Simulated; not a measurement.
# CdHg5Se6: one candidate of a structure search

Where does this trial cell of CdHg5Se6 go when cell and atoms are let free?

Program: an electronic-structure code. Level of theory: DFT PBE, scalar-relativistic, plane waves, PAW. These are calculated values, not measurements.

**1. The starting structure**

The structure is trigonal, space group P3m1 (No. 156). Conventional cell: a = 4.264 Å, b = 4.264 Å, c = 20.877 Å, α = 90.00°, β = 90.00°, γ = 120.00°. Around Cd (site symmetry 3m) lie 4 Se at 2.61 Å. Hg (site symmetry 3m) is surrounded by 4 Se at 2.61 Å. Se (site symmetry 3m) has 4 Hg at 2.61 Å as nearest neighbours. Se (site symmetry 3m) is surrounded by 1 Hg at 2.61 Å and 3 Cd at 2.61 Å. Only part of the 12 independent sites is listed.

Coordinates:

```cif
data_structure
_symmetry_space_group_name_H-M 'P3m1'
_symmetry_Int_Tables_number 156
_cell_length_a 4.2640
_cell_length_b 4.2640
_cell_length_c 20.8766
_cell_angle_alpha 90.000
_cell_angle_beta 90.000
_cell_angle_gamma 120.000
_cell_volume 328.72
loop_
_atom_site_label
_atom_site_type_symbol
_atom_site_symmetry_multiplicity
_atom_site_Wyckoff_symbol
_atom_site_fract_x
_atom_site_fract_y
_atom_site_fract_z
_atom_site_occupancy
Cd1 Cd 1 b 0.33333 0.66667 0.50000 1
Hg1 Hg 1 c 0.66667 0.33333 0.00000 1
Hg2 Hg 1 c 0.66667 0.33333 0.33333 1
Hg3 Hg 1 c 0.66667 0.33333 0.66667 1
Hg4 Hg 1 b 0.33333 0.66667 0.16667 1
Hg5 Hg 1 b 0.33333 0.66667 0.83333 1
Se1 Se 1 c 0.66667 0.33333 0.12500 1
Se2 Se 1 c 0.66667 0.33333 0.45833 1
Se3 Se 1 c 0.66667 0.33333 0.79167 1
Se4 Se 1 b 0.33333 0.66667 0.29167 1
Se5 Se 1 b 0.33333 0.66667 0.62500 1
Se6 Se 1 b 0.33333 0.66667 0.95833 1
```

The start is an ordering of an alloy on its end members' structure types: elements ordered on the sites of the CdSe type, Cd/Hg on Cd (P3m1, No. 156).

**2. Probe: one point on a coarse mesh**

File input.yaml:

```yaml
crystal:
  lattice:
    - [4.2639873, 0.0, 0.0]
    - [-2.13199365, 3.69272132, 0.0]
    - [0.0, 0.0, 20.8766248]
  atoms:
    - { symbol: Cd, position: [0.33333333, 0.66666667, 0.5] }
    - { symbol: Hg, position: [0.66666667, 0.33333333, 0.0] }
    - { symbol: Hg, position: [0.66666667, 0.33333333, 0.33333333] }
    - { symbol: Hg, position: [0.66666667, 0.33333333, 0.66666667] }
    - { symbol: Hg, position: [0.33333333, 0.66666667, 0.16666667] }
    - { symbol: Hg, position: [0.33333333, 0.66666667, 0.83333333] }
    - { symbol: Se, position: [0.66666667, 0.33333333, 0.125] }
    - { symbol: Se, position: [0.66666667, 0.33333333, 0.45833333] }
    - { symbol: Se, position: [0.66666667, 0.33333333, 0.79166667] }
    - { symbol: Se, position: [0.33333333, 0.66666667, 0.29166667] }
    - { symbol: Se, position: [0.33333333, 0.66666667, 0.625] }
    - { symbol: Se, position: [0.33333333, 0.66666667, 0.95833333] }
basis:
  ecutwfc: 420
kpoints:
  mp_grid: { grid: [6, 6, 1] }
hamiltonian:
  xc: pbe
scf:
  occupations: { method: gaussian, width: 0.1 }
  lower_state_search: "off"
output:
  forces: true
  stress: true
  eigenvalues: true
```

Launch:

```bash
dft run input.yaml --threads 1 --pin off --max-ram 2560MiB --backend cpu --events-out ev --progress --plain --runs-dir out
```

Log (excerpt; [...] marks lines left out):

```text
[...]
SCF converged after 8 iterations
Free energy (F): -110138.844133 eV
[...]
E sigma→0 (E₀):  -110138.842345 eV
Entropy (-TS):   -0.003577 eV (-0.298 meV/atom)
Fermi energy:    9.114235 eV
[...]
--- Forces (eV/Å), atoms counted from 1 ---
  atom   1  Cd     0.00000000    -0.00000000    -0.04953228
  atom   2  Hg    -0.00000000     0.00000000    -0.01584466
  atom   3  Hg     0.00000000     0.00000000     0.00092587
  atom   4  Hg    -0.00000000     0.00000000    -0.03633862
  atom   5  Hg     0.00000000    -0.00000000    -0.00849223
  atom   6  Hg     0.00000000    -0.00000000    -0.02926347
  atom   7  Se     0.00000000     0.00000000     0.01292554
  atom   8  Se     0.00000000     0.00000000     0.20333846
[...]
--- Stress (GPa, compression-positive) ---
        6.005187       0.000000       0.000000
        0.000000       6.005187      -0.000000
        0.000000      -0.000000       6.374976
  P = ⅓ Tr σ = 6.1284 GPa (61.284 kbar)
--- Band table (eV; the first three rows and the last of 7) ---
[...]
```

It took 13 s on 1 thread of Intel Xeon Gold 6455B (Sapphire Rapids), shared host; peak memory 0.72 GiB.

From the probe: pressure 6.1 GPa, largest force 0.20 eV/Å, gap on this mesh none (metal). A guess like this is first relaxed loosely on the coarse mesh.

**3. A loose first relaxation**

input.yaml: that of step 2 with these lines changed.

```diff
@@ -31 +31,6 @@
   eigenvalues: true
+relax:
+  adjacent_minimum: "off"
+  f_tol: 0.04
+  max_steps: 70
+  cell: { stress_tol: 0.4 }
```

Launch:

```bash
dft run input.yaml --threads 1 --pin off --max-ram 2560MiB --backend cpu --events-out ev --progress --plain --runs-dir out
```

Log:

```text
Warning: RAYON_NUM_THREADS=1 ignored (pool sized by the plan → 1); use --threads N
Engine: dft, x86_64-unknown-linux-gnu
Pseudopotentials: kind: paw
Pseudopotential: Cd, paw, valence charge 20, recommended cutoff 420 eV (normal), Cd.paw
Pseudopotential: Hg, paw, valence charge 20, recommended cutoff 420 eV (normal), Hg.paw
Pseudopotential: Se, paw, valence charge 16, recommended cutoff 420 eV (normal), Se.paw
Functional definition: PBE
  parameter kappa = 0.804
  parameter beta = 0.06672455060314922
  exchange = pbe_x(kappa = kappa, mu = beta*pi^2/3)
  correlation = pbe_c(beta = beta)
Crystal: 12 atoms, lattice volume = 328.717 Å³
Basis set: ecut = 420 eV, 6399 PW (Γ), exchange–correlation on 60×60×288 points (8 copies of the dense FFT grid, shifted against one another)
Bands: 130, of which v1, the nominal top of the filled ones, is band 108 counted from 1 (107 counted from 0)
Symmetry: 6 space group operations
Space group: P3m1 (ITA 156), of the structure as read, at distance tolerance 6.9e-5 Å
k-points: 7 of 36 (time reversal used)
Non-local potential: Cd, projectors of the file, l = 0: 3, l = 1: 2, l = 2: 2, l = 3: 1
Non-local potential: Hg, projectors of the file, l = 0: 3, l = 1: 2, l = 2: 2, l = 3: 1
Non-local potential: Se, projectors of the file, l = 0: 2, l = 1: 2, l = 2: 3, l = 3: 1
PAW form: soft (Blöchl's): semilocal exchange-correlation on the pseudo side does not see the compensation charge
PAW one-centre angular grid: Cd, 590 points (default); XC on 64 Gauss nodes
PAW one-centre angular grid: Hg, 590 points (default); XC on 64 Gauss nodes
PAW one-centre angular grid: Se, 590 points (default); XC on 64 Gauss nodes
Initial density: superposition of atomic densities (neutral atoms: chi_scale 0, normalization atom), corrected by the library's trained network
Initial wavefunctions: pseudopotential atomic-orbital guess
Functional: x = pbe(κ = 0.804, μ = 0.2195149727645171), c = pbe(β = 0.06672455060314922)
SCF iter   1: F=—  HF=-110138.838839 eV  |F-HF|=—  |Δ(HF+E_count)|=         —  Δρ=1.04e-3  dr2=9.52e-3  ethr=1.77e-3  ⟨swp⟩=5.4  Hψ=3072  notcnv=0  defer=25
preconditioner: auto → LDOS  [insulator: Δε(μ)=0.979 eV  Ē_g=11.344 eV  σ=0.100 eV  W_gap=0.52  n_scr=94 (ndim 8)  ℏωp=21.3 eV  f_vac=0.187  D(μ)=0.70/eV (n_scr^D=4)  ε∞_Penn≈4.5  β→1.0]
SCF iter   2: F=—  HF=-110138.845617 eV  |F-HF|=—  |Δ(HF+E_count)|=   6.78e-3  Δρ=6.94e-4  dr2=4.16e-3  ethr=4.41e-6  ⟨swp⟩=2.0  Hψ=1429  notcnv=0  defer=31
SCF iter   3: F=—  HF=-110138.844720 eV  |F-HF|=—  |Δ(HF+E_count)|=   8.97e-4  Δρ=2.46e-4  dr2=5.67e-4  ethr=1.92e-6  ⟨swp⟩=2.0  Hψ=1215  notcnv=0  defer=31
SCF iter   4: F=—  HF=-110138.844607 eV  |F-HF|=—  |Δ(HF+E_count)|=   1.13e-4  Δρ=7.99e-5  dr2=3.28e-5  ethr=2.63e-7  ⟨swp⟩=2.0  Hψ=1215  notcnv=0  defer=31
SCF iter   5: F=—  HF=-110138.844136 eV  |F-HF|=—  |Δ(HF+E_count)|=   4.71e-4  Δρ=3.63e-5  dr2=1.49e-5  ethr=1.52e-8  ⟨swp⟩=2.0  Hψ=1222  notcnv=0  defer=31
SCF iter   6: F=—  HF=-110138.844134 eV  |F-HF|=—  |Δ(HF+E_count)|=   2.46e-6  Δρ=1.39e-5  dr2=1.75e-6  ethr=6.90e-9  ⟨swp⟩=2.0  Hψ=1138  notcnv=0  defer=31
SCF iter   7: F=—  HF=-110138.844133 eV  |F-HF|=—  |Δ(HF+E_count)|=   3.15e-7  Δρ=4.96e-6  dr2=1.40e-7  ethr=8.08e-10  ⟨swp⟩=2.0  Hψ=1124  notcnv=0  defer=31
SCF iter   8: F=-110138.844133 eV  HF=-110138.844133 eV  |F-HF|=9.37e-9  |Δ(HF+E_count)|=   1.07e-8  Δρ=1.55e-6  dr2=1.83e-8  ethr=4.63e-11  ⟨swp⟩=9.9  Hψ=4154  notcnv=0
SCF 1 converged in 8 iterations: F = -110138.844133 eV  dr2 = 1.83e-8
relax step   1: F+E_penalty+E_count = -110138.84413331 eV  Δ(F+E_penalty+E_count) = +0.000e0 eV  max|allowed force component| = 2.033e-1 eV/Å  Δτ_max = 0.0000 Å  P = +6.128 GPa  Ω = 328.717 Å³  (8 SCF iters, dr2 threshold 1.00e-7 eV, accepted)
[... 15 lines left out ...]
relax step   2: F+E_penalty+E_count = -110139.46470359 eV  Δ(F+E_penalty+E_count) = -6.206e-1 eV  max|allowed force component| = 8.592e-2 eV/Å  Δτ_max = 0.0410 Å  P = -1.007 GPa  Ω = 376.338 Å³  energy of the carried Pulay correction = -9.013e-3 eV  (8 SCF iters, dr2 threshold 1.20e-6 eV, accepted)
[... 11 lines left out ...]
relax step   3: F+E_penalty+E_count = -110139.49612693 eV  Δ(F+E_penalty+E_count) = -3.142e-2 eV  max|allowed force component| = 1.054e-2 eV/Å  Δτ_max = 0.0127 Å  P = -0.213 GPa  Ω = 368.829 Å³  energy of the carried Pulay correction = -7.673e-3 eV  (6 SCF iters, dr2 threshold 1.20e-6 eV, accepted)
[... 12 lines left out ...]
relax step   4: F+E_penalty+E_count = -110139.50185766 eV  Δ(F+E_penalty+E_count) = -5.731e-3 eV  max|allowed force component| = 1.042e-2 eV/Å  Δτ_max = 0.0000 Å  P = -0.228 GPa  Ω = 368.829 Å³  stress off target by 2.39e-1 GPa  SCF on the basis re-selected at this cell (its energy is not comparable with the rows above)  (7 SCF iters)
basis re-selected at this cell: Δ(F+E_penalty+E_count) = -5.731e-3 eV, ΔP = -0.015 GPa vs the last step (what re-selecting the basis moved, of the pressure what is left beyond the Pulay correction that the steps carried, after the strain that the cell walked since its last selection, with what the two solves' SCF thresholds leave and, on support functions, any second-order correction that the steps lacked; it is no measure of the basis error at this ecutwfc). The dense FFT grid was sized anew with the basis: this SCF ran on 30×30×150 points, the steps before it on 30×30×144, so part of this shift can come from that change (see relax.cell in the input reference). This SCF's stress stands 2.39e-1 GPa from its target on what of the cell is left free (relax.cell.stress_tol is 4.00e-1 GPa) and its largest allowed force component is 1.04e-2 eV/Å (relax.f_tol is 4.00e-2 eV/Å): within both
SCF converged after 7 iterations
Free energy (F): -110139.501858 eV
Harris-Foulkes:  -110139.501858 eV  (|F-HF|=0.00e0)
Internal energy: -110139.497912 eV  (E = F + TS)
E sigma→0 (E₀):  -110139.499885 eV
Entropy (-TS):   -0.003945 eV (-0.329 meV/atom)
Fermi energy:    7.293785 eV
--- Per-component energies (eV) ---
  E_band       = -5473.458010
  E_kinetic    = 4223.089651
  E_local      = -36577.636258  (includes V_loc(G=0)·N_el)
  E_nonlocal   = -3172.824928
  E_hartree    = 16800.296579
  E_xc         = -1897.369945
  E_vxc        = -2113.056556  (∫ρ·V_xc dr)
  E_paw        = -65274.802259  (= ΣΔE_a)
  E_vpaw       = -1433.622693  (= ΣTr[D̂ρ^β])
  E_aug_tail   = 0.001038  (compensation charges beyond the density's cutoff)
  E_ewald      = -24240.251792
  E_smearing   = -0.003945  (= −TS)
  E_closure    = 0.000000  (closes the sum)
  Σ components = -110139.501858   (vs F -110139.501858, Δ=0.00e0)
--- Forces (eV/Å), atoms counted from 1 ---
  atom   1  Cd    -0.00000000    -0.00000000    -0.00806662
  atom   2  Hg     0.00000000     0.00000000    -0.00719051
  atom   3  Hg     0.00000000     0.00000000     0.00178424
  atom   4  Hg     0.00000000     0.00000000    -0.00865399
  atom   5  Hg    -0.00000000    -0.00000000    -0.00518313
  atom   6  Hg    -0.00000000    -0.00000000    -0.00786933
  atom   7  Se     0.00000000     0.00000000     0.00567007
  atom   8  Se     0.00000000     0.00000000    -0.00002205
  atom   9  Se     0.00000000     0.00000000     0.01041515
  atom  10  Se    -0.00000000    -0.00000000     0.00136525
  atom  11  Se    -0.00000000    -0.00000000     0.00801777
  atom  12  Se    -0.00000000    -0.00000000     0.00972945
  max |Σ_I F_I| component: 3.71e-6 eV/Å
--- Stress (GPa, compression-positive) ---
       -0.238731       0.000000      -0.000000
        0.000000      -0.238731      -0.000000
       -0.000000      -0.000000      -0.207487
  P = ⅓ Tr σ = -0.2283 GPa (-2.283 kbar)
--- Band table (eV; the first three rows and the last of 7) ---
  k-point 0: bands = ["-106.8394", "-106.8333", "-106.8331", "-106.8134", "-106.8056", "-94.5875", "-55.6576", "-55.6543", "-55.6543", "-55.3076", "-55.3076", "-55.3060", "-55.3017", "-55.3017", "-55.3015", "-55.3015", "-55.2998", "-55.2997", "-55.2819", "-55.2819", "-55.2814", "-55.2757", "-55.2757", "-55.2704", "-39.9266", "-39.9266", "-39.9263", "-39.9253", "-39.9245", "-39.9245", "-39.9243", "-39.9243", "-39.9225", "-39.9225", "-39.9176", "-39.9176", "-39.9161", "-39.9146", "-39.9146", "-39.9051", "-39.9036", "-39.9036", "-39.9013", "-39.9013", "-39.8316", "-39.8316", "-39.8099", "-39.8099", "-39.8047", "-39.6781", "-39.6707", "-39.6707", "-39.6538", "-39.6538", "-5.5193", "-5.4339", "-5.3775", "-5.2364", "-5.2045", "-5.0797", "-0.7498", "-0.7498", "-0.5975", "-0.4955", "-0.4955", "0.6796", "0.6811", "0.6811", "0.7067", "0.7067", "0.7299", "0.7375", "0.7375", "0.7680", "0.7680", "0.7798", "0.7798", "0.9058", "1.0433", "1.2155", "1.2155", "1.2409", "1.2409", "1.2660", "1.2660", "1.2883", "1.2883", "1.2971", "1.2971", "1.4191", "2.4993", "3.3717", "3.6188", "4.9790", "5.2537", "6.4052", "6.4052", "6.4918", "6.6108", "6.6108", "6.7086", "6.7086", "7.0066", "7.0066", "7.1085", "7.1085", "7.1996", "7.2843", "7.2843", "8.1727", "8.2332", "8.3327", "8.4160", "8.9095", "12.4203", "12.4512", "12.8626", "12.8626", "13.0394", "13.0394", "13.0853", "13.0943", "13.0943", "13.1606", "13.2498", "13.5672", "13.5672", "13.6147", "13.6147", "13.9748"]
[... 3 lines left out ...]
--- Relaxed structure (3 steps of the walk, 3 accepted, 1 SCFs on fresh bases) ---
  F+E_penalty+E_count = -110139.50185766 eV   max|allowed force component| = 1.042e-2 eV/Å   (the final SCF, on the basis selected at the relaxed cell)
  cell:  # Å, volume = 368.8292 Å³
    - [4.427992814523263, 0.0, 0.0]
    - [-2.2139964072616314, 3.834754265152101, -1.0991952317963467e-33]
    - [0.0, -6.214248094457987e-33, 21.72105438959585]
  atoms:
    - { symbol: Cd, position: [0.3333333333333334, 0.6666666666666667, 0.4995783181632664] }
    - { symbol: Hg, position: [0.6666666666666666, 0.33333333333333337, -3.0092935953714823e-5] }
    - { symbol: Hg, position: [0.6666666666666666, 0.33333333333333337, 0.33461553827024704] }
    - { symbol: Hg, position: [0.6666666666666666, 0.33333333333333337, 0.6655660627104664] }
    - { symbol: Hg, position: [0.3333333333333334, 0.6666666666666667, 0.1672799139274973] }
    - { symbol: Hg, position: [0.3333333333333334, 0.6666666666666667, 0.8326234456621329] }
    - { symbol: Se, position: [0.6666666666666666, 0.33333333333333337, 0.12523164019516245] }
    - { symbol: Se, position: [0.6666666666666666, 0.33333333333333337, 0.459940644135036] }
    - { symbol: Se, position: [0.6666666666666666, 0.33333333333333337, 0.7908115084591405] }
    - { symbol: Se, position: [0.3333333333333334, 0.6666666666666667, 0.2924991510658803] }
    - { symbol: Se, position: [0.3333333333333334, 0.6666666666666667, 0.6239403799817382] }
    - { symbol: Se, position: [0.3333333333333334, 0.6666666666666667, 0.9579434903653855] }
```

Run time: 71 s. Hardware: 1 thread of Intel Xeon Gold 6455B (Sapphire Rapids), shared host; peak memory 0.8 GiB.

Step by step:

```
step  E - E(step 1) (eV/cell)  largest force component (eV/Å)  pressure (GPa)  volume (Å³)
   1                   0.0000                          0.2033            6.13       328.72
   2                  -0.6206                          0.0859           -1.01       376.34
   3                  -0.6520                          0.0105           -0.21       368.83
   4                  -0.6577                          0.0104           -0.23       368.83
```

Step 1 is the start. Step 4 repeats the geometry before it on a plane-wave basis chosen anew for that cell, so its energy need not be comparable with the rows above.

|  | before | after | change |
| --- | --- | --- | --- |
| a (Å) | 4.264 | 4.428 | +3.8 % |
| b (Å) | 4.264 | 4.428 | +3.8 % |
| c (Å) | 20.877 | 21.721 | +4.0 % |
| volume (Å³/atom) | 27.39 | 30.74 | +12.2 % |
| shortest distance (Å) | 2.610 | 2.698 | +3.4 % |
| space group (0.01 Å) | P3m1 | P3m1 | same |

Forces and stress were held to the start's 6 operations: a distortion of lower symmetry was not tested.

(Part 1 of 2 ends here.)
